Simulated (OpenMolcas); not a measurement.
# VNH2F3 (SMILES [NH2][V]([F])([F])[F]): a chain of runs

We compute a series of 11 runs (ROHF/ANO-RCC-MB, CASSCF(3,7)/ANO-RCC-VDZP, CASPT2[IPEA 0](3,7)/ANO-RCC-VDZP, SC-NEVPT2(3,7)/ANO-RCC-VDZP, MC-PDFT[trevPBE](3,7)/ANO-RCC-VDZP, CASPT2(3,7)/ANO-RCC-VDZP) of F3H2NV. 

Program for the calculation: OpenMolcas 26.06.

1 further run of the same task is left out (it didn't finish).

## Step 1: The structure to begin with

VNH2F3 has 7 atoms, charge 0, and is taken as a doublet. SMILES: `[NH2][V]([F])([F])[F]`. Geometry: a GFN2-xTB relaxation, a rough one for these elements and not checked as a minimum.

Bond lengths: V1–N2 1.778 Å, V1–F5 1.732 Å, V1–F6 1.631 Å, V1–F7 1.630 Å, N2–H3 1.020 Å, N2–H4 1.020 Å. Angles: N2–V1–F5 91.4°, N2–V1–F6 102.5°, N2–V1–F7 102.8°, F5–V1–F6 110.3°, F5–V1–F7 110.4°, F6–V1–F7 130.9°, V1–N2–H3 123.2°, V1–N2–H4 125.3°, H3–N2–H4 111.5°.

## Step 2: The energy at ROHF/ANO-RCC-MB (DKH2) (run 1)

File step1.input:

```
>>> EXPORT MOLCAS_PRINT=2

&GATEWAY
 BASISSET
 V.ANO-RCC-MB....
 V1 -0.147650 0.000100 -0.808900 angstrom
 End of Basis
 BASISSET
 N.ANO-RCC-MB....
 N2 -0.012320 0.006340 0.963810 angstrom
 End of Basis
 BASISSET
 H.ANO-RCC-MB....
 H3 0.880610 -0.029250 1.456120 angstrom
 H4 -0.796970 0.046960 1.615030 angstrom
 End of Basis
 BASISSET
 F.ANO-RCC-MB....
 F5 1.574040 -0.075370 -0.983050 angstrom
 F6 -0.683100 1.507180 -1.128600 angstrom
 F7 -0.814620 -1.455960 -1.114400 angstrom
 End of Basis

&SEWARD
 RELATIVISTIC
 R02E00

&SCF
 UHF
 SPIN
 2
 PRORBITALS
 1

&RASSCF
 FILEORB
 $Project.UnaOrb
 SPIN
 2
 NACTEL
 1 0 0
 INACTIVE
 29
 RAS2
 1
 OUTORBITALS
 Canonical
 ORBLISTING
 Few
```

Run with:

```sh
$ export MOLCAS_MEM=1860
$ pymolcas step1.input > step1.log
```

The program printed:

```text
--- Start Module: gateway ---
[...]
--- Stop Module: gateway /rc=_RC_ALL_IS_WELL_ ---
[...]
      Basis functions           40
[...]
--- Start Module: scf ---
[...]
       Convergence after  42 Iterations
[...]
::    Total SCF energy                              -1302.3658368543
[...]
      Total spin, S                                     0.8312918180
[...]
--- Stop Module: scf /rc=_RC_ALL_IS_WELL_ ---
[...]
--- Start Module: rasscf ---
[...]
      Number of active orbitals                  1
[...]
      Spin quantum number                      0.5
[...]
      Active orbitals                            1
[...]
      Number of CSFs                             1
[...]
      Number of root(s) required                 1
[...]
      Convergence after 19 iterations
[...]
      printout of CI-coefficients larger than  0.05 for root  1
      energy=   -1302.349346
      conf/sym  1     Coeff  Weight
             1  u   1.00000 1.00000
      Natural orbitals and occupation numbers for root  1
      sym 1:   1.000000
      ************************************************************************************************************************
      *                                                    Final results                                                     *
[...]
::    RASSCF root number  1 Total energy:  -1302.34934619
[...]
      Total electronic charge=   59.000000
      Total            charge=   -0.000000
[...]
      Dipole Moment (debye):
      Origin of the operator (angstrom)=   -0.0497   -0.0028   -0.6930
                   X= -1.4408E+00               Y=  6.7441E-02               Z=  1.2454E+00           Total=  1.9057E+00
      Quadrupole Moment (debye*angstrom):
[...]
--- Stop Module: rasscf /rc=_RC_ALL_IS_WELL_ ---
[...]
```

Wall time 6.9 s (1 thread of INTEL XEON PLATINUM 8581C at 2.10GHz (Emerald Rapids), shared host); peak memory 0.41 GiB.

## Step 3: The excited states at CASSCF(3,7)/ANO-RCC-VDZP (DKH2, RICD fitting, 10 states averaged) (run 2)

File step2.inp:

```
>>> EXPORT MOLCAS_PRINT=2
&GATEWAY
BASISSET
V.ANO-RCC-MB....
V1 -0.147650 0.000100 -0.808900 angstrom
End of Basis
BASISSET
N.ANO-RCC-MB....
N2 -0.012320 0.006340 0.963810 angstrom
End of Basis
BASISSET
H.ANO-RCC-MB....
H3 0.880610 -0.029250 1.456120 angstrom
H4 -0.796970 0.046960 1.615030 angstrom
End of Basis
BASISSET
F.ANO-RCC-MB....
F5 1.574040 -0.075370 -0.983050 angstrom
F6 -0.683100 1.507180 -1.128600 angstrom
F7 -0.814620 -1.455960 -1.114400 angstrom
End of Basis
&SEWARD
RELATIVISTIC = R02E00
&RASSCF
FILEORB = $CurrDir/step1.RasOrb
ALTER = 1
1 19 29
SPIN = 2
NACTEL = 3 0 0
INACTIVE = 28
RAS2 = 7
CIROOT = 10 10 1
ORBLISTING = Nothing
>>> COPY $Project.RunFile RUNFIL1
>>> COPY $Project.RasOrb INPORB
&GATEWAY
BASISSET
V.ANO-RCC-VDZP....
V1 -0.147650 0.000100 -0.808900 angstrom
End of Basis
BASISSET
N.ANO-RCC-VDZP....
N2 -0.012320 0.006340 0.963810 angstrom
End of Basis
BASISSET
H.ANO-RCC-VDZP....
H3 0.880610 -0.029250 1.456120 angstrom
H4 -0.796970 0.046960 1.615030 angstrom
End of Basis
BASISSET
F.ANO-RCC-VDZP....
F5 1.574040 -0.075370 -0.983050 angstrom
F6 -0.683100 1.507180 -1.128600 angstrom
F7 -0.814620 -1.455960 -1.114400 angstrom
End of Basis
RICD
&SEWARD
RELATIVISTIC = R02E00
>>> COPY $Project.RunFile RUNFIL2
&EXPBAS
&RASSCF
FILEORB = $Project.ExpOrb
SPIN = 2
NACTEL = 3 0 0
INACTIVE = 28
RAS2 = 7
CIROOT = 10 10 1
ORBLISTING = Few
```

Run with:

```sh
$ export MOLCAS_MEM=1860
$ pymolcas step2.inp > step2.log
```

The program printed:

```text
[...]
      Basis functions           40
[...]
      Number of active orbitals                  7
[...]
      Spin quantum number                      0.5
[...]
      Active orbitals                            7
[...]
      Number of CSFs                           112
[...]
      Number of root(s) required                10
[...]
      Convergence after 60 iterations
[...]
      Natural orbitals and occupation numbers for root  1
      sym 1:   1.703379   0.996099   0.292088   0.000183   0.003776   0.004245   0.000231
      Natural orbitals and occupation numbers for root  2
      sym 1:   1.539583   0.459984   0.782336   0.001949   0.033656   0.182399   0.000093
      Natural orbitals and occupation numbers for root  3
      sym 1:   1.561475   0.157592   0.357632   0.000812   0.841783   0.080523   0.000183
[...]
::    RASSCF root number  1 Total energy:  -1302.38095456
::    RASSCF root number  2 Total energy:  -1302.30828364
[...]
      Basis functions          100
[...]
      Convergence after 15 iterations
[...]
      Natural orbitals and occupation numbers for root  7
      sym 1:   1.065868   0.913512   0.187163   0.005998   0.805578   0.019267   0.002615
      Natural orbitals and occupation numbers for root  8
      sym 1:   1.301199   0.668140   0.593919   0.329514   0.031215   0.069358   0.006655
      Natural orbitals and occupation numbers for root  9
      sym 1:   1.566527   0.178356   0.305415   0.796816   0.024892   0.126747   0.001247
      Natural orbitals and occupation numbers for root 10
      sym 1:   1.135519   0.763003   0.079050   0.003460   0.748083   0.269366   0.001520
[...]
::    RASSCF root number  7 Total energy:  -1302.49913956
::    RASSCF root number  8 Total energy:  -1302.49703901
::    RASSCF root number  9 Total energy:  -1302.48049214
::    RASSCF root number 10 Total energy:  -1302.47808115
[...]
```

Run time: 27 s. Hardware: 1 thread of INTEL XEON PLATINUM 8581C at 2.10GHz (Emerald Rapids), shared host; peak memory 0.41 GiB.

The roots found:

```
excited state  energy (eV)
            1        1.579
            2        1.840
            3        2.208
            4        2.287
            5        2.667
            6        3.093
            7        3.150
            8        3.601
            9        3.666
```

Runs 3 to 10 aren't shown in full; the table further down has their settings and results.

## Step 4: The vertical excitations at CASPT2(3,7)/ANO-RCC-VDZP (DKH2, RICD fitting, ipea shift 0.25 Eh, pt2 variant MS, 7 states averaged) (run 11)

File step11.input:

```
* F3H2NV CASPT2
>>> EXPORT MOLCAS_PRINT=2

&GATEWAY
 BasisSet
 V.ANO-RCC-VDZP....
 V1 -0.147650 0.000100 -0.808900 angstrom
 End of Basis
 BasisSet
 N.ANO-RCC-VDZP....
 N2 -0.012320 0.006340 0.963810 angstrom
 End of Basis
 BasisSet
 H.ANO-RCC-VDZP....
 H3 0.880610 -0.029250 1.456120 angstrom
 H4 -0.796970 0.046960 1.615030 angstrom
 End of Basis
 BasisSet
 F.ANO-RCC-VDZP....
 F5 1.574040 -0.075370 -0.983050 angstrom
 F6 -0.683100 1.507180 -1.128600 angstrom
 F7 -0.814620 -1.455960 -1.114400 angstrom
 End of Basis
 RICD

&SEWARD
 Relativistic
 R02E00

&RASSCF
 FileOrb
 $CurrDir/step2.RasOrb
 Spin
 2
 Nactel
 3 0 0
 Inactive
 28
 Ras2
 7
 CIRoot
 7 7 1
 OrbListing
 Few

&CASPT2
 Multistate
 all
 Imaginary
 0.2
```

Run with:

```sh
$ export MOLCAS_MEM=1860
$ pymolcas step11.input > step11.log
```

The program printed:

```text
--- Start Module: gateway ---
[...]
--- Stop Module: gateway /rc=_RC_ALL_IS_WELL_ ---
[...]
      Basis functions          100
[...]
      Number of active orbitals                  7
[...]
      Spin quantum number                      0.5
[...]
      Active orbitals                            7
[...]
      Number of CSFs                           112
[...]
      Number of root(s) required                 7
[...]
      Convergence after 13 iterations
[...]
      Natural orbitals and occupation numbers for root  1
      sym 1:   1.646513   0.992499   0.344187   0.000172   0.007374   0.008117   0.001138
      Natural orbitals and occupation numbers for root  2
      sym 1:   1.665926   0.124349   0.910261   0.062071   0.000991   0.235110   0.001293
      Natural orbitals and occupation numbers for root  3
      sym 1:   1.552537   0.131630   0.349038   0.000473   0.867956   0.097333   0.001032
      Natural orbitals and occupation numbers for root  4
      sym 1:   1.174938   0.794768   0.597211   0.002289   0.202966   0.227339   0.000490
      Natural orbitals and occupation numbers for root  5
      sym 1:   1.058658   1.492155   0.308214   0.021121   0.013470   0.105815   0.000567
      Natural orbitals and occupation numbers for root  6
      sym 1:   1.028105   0.931514   0.710768   0.053893   0.014595   0.260788   0.000337
      Natural orbitals and occupation numbers for root  7
      sym 1:   1.007476   0.988893   0.024685   0.002487   0.973837   0.002293   0.000329
[...]
::    RASSCF root number  1 Total energy:  -1302.61259857
::    RASSCF root number  2 Total energy:  -1302.55336168
[...]
::    MS-CASPT2 Root  4     Total energy:  -1303.64296075
::    MS-CASPT2 Root  5     Total energy:  -1303.63653050
::    MS-CASPT2 Root  6     Total energy:  -1303.61885350
::    MS-CASPT2 Root  7     Total energy:  -1303.59795825
[...]
```

Wall time 43 s (1 thread of INTEL XEON PLATINUM 8581C at 2.10GHz (Emerald Rapids), shared host); peak memory 0.18 GiB.

The roots found:

```
excited state  energy (eV)
            1        1.657
            2        2.104
            3        2.769
            4        2.944
            5        3.425
            6        3.993
```

## Step 5: Overview of the runs

```
run                                                                                                                          level  integral approximation       task     partner   energy (Eh)  dipole moment (D) of the reference  wall time
  1                                                                                                         ROHF/ANO-RCC-MB (DKH2)                    none     energy        base  -1302.349346                                1.91      6.9 s
  2                                                              CASSCF(3,7)/ANO-RCC-VDZP (DKH2, RICD fitting, 10 states averaged)                    RICD    excited        base  -1302.612813                                5.06       27 s
  3                                            CASSCF(3,7)/ANO-RCC-VDZP (DKH2, RICD fitting, multiplet size 2, 10 states averaged)                    RICD  magnetism        base  -1302.612812                                   –       14 s
  4  CASPT2[IPEA 0](3,7)/ANO-RCC-VDZP (DKH2, RICD fitting, ipea shift 0 Eh, multiplet size 2, pt2 variant XMS, 10 states averaged)                    RICD  magnetism        base  -1303.770429                                   –       51 s
  5                                 SC-NEVPT2(3,7)/ANO-RCC-VDZP (DKH2, RICD fitting, pt2 variant QD-SC-NEVPT2, 10 states averaged)                    RICD    excited        base  -1303.730369                                5.06       36 s
  6                                                    MC-PDFT[trevPBE](3,7)/ANO-RCC-VDZP (DKH2, RICD fitting, 10 states averaged)                    RICD    excited        base  -1305.046869                                5.06       25 s
  7                                         CASPT2[IPEA 0](3,7)/ANO-RCC-VDZP (DKH2, RICD fitting, ipea shift 0 Eh, pt2 variant SS)                    RICD     energy  other spin  -1303.668540                                6.14       21 s
  8                                                        SC-NEVPT2(3,7)/ANO-RCC-VDZP (DKH2, RICD fitting, pt2 variant SC-NEVPT2)                    RICD     energy  other spin  -1303.637776                                6.14       19 s
  9                                         CASPT2[IPEA 0](3,7)/ANO-RCC-VDZP (DKH2, RICD fitting, ipea shift 0 Eh, pt2 variant SS)                    RICD     energy        base  -1303.766099                                4.05       29 s
 10                                                        SC-NEVPT2(3,7)/ANO-RCC-VDZP (DKH2, RICD fitting, pt2 variant SC-NEVPT2)                    RICD     energy        base  -1303.743052                                4.05       27 s
 11                           CASPT2(3,7)/ANO-RCC-VDZP (DKH2, RICD fitting, ipea shift 0.25 Eh, pt2 variant MS, 7 states averaged)                    RICD    excited        base  -1303.744710                                5.15       43 s
```

## Step 6: What came out

```
                                                                           quantity           value
                  run 11, CASPT2(3,7)/ANO-RCC-VDZP: energy of the lowest of 7 roots  -1303.74471 Eh
                   run 11, CASPT2(3,7)/ANO-RCC-VDZP: dipole moment (CASSCF density)          5.15 D
run 11, CASPT2(3,7)/ANO-RCC-VDZP: lowest excitation energy within this active space         1.66 eV
```

What this shows: In run 1 the basis is minimal, so the values are rough. All runs together took 5 min, the longest 51 s.
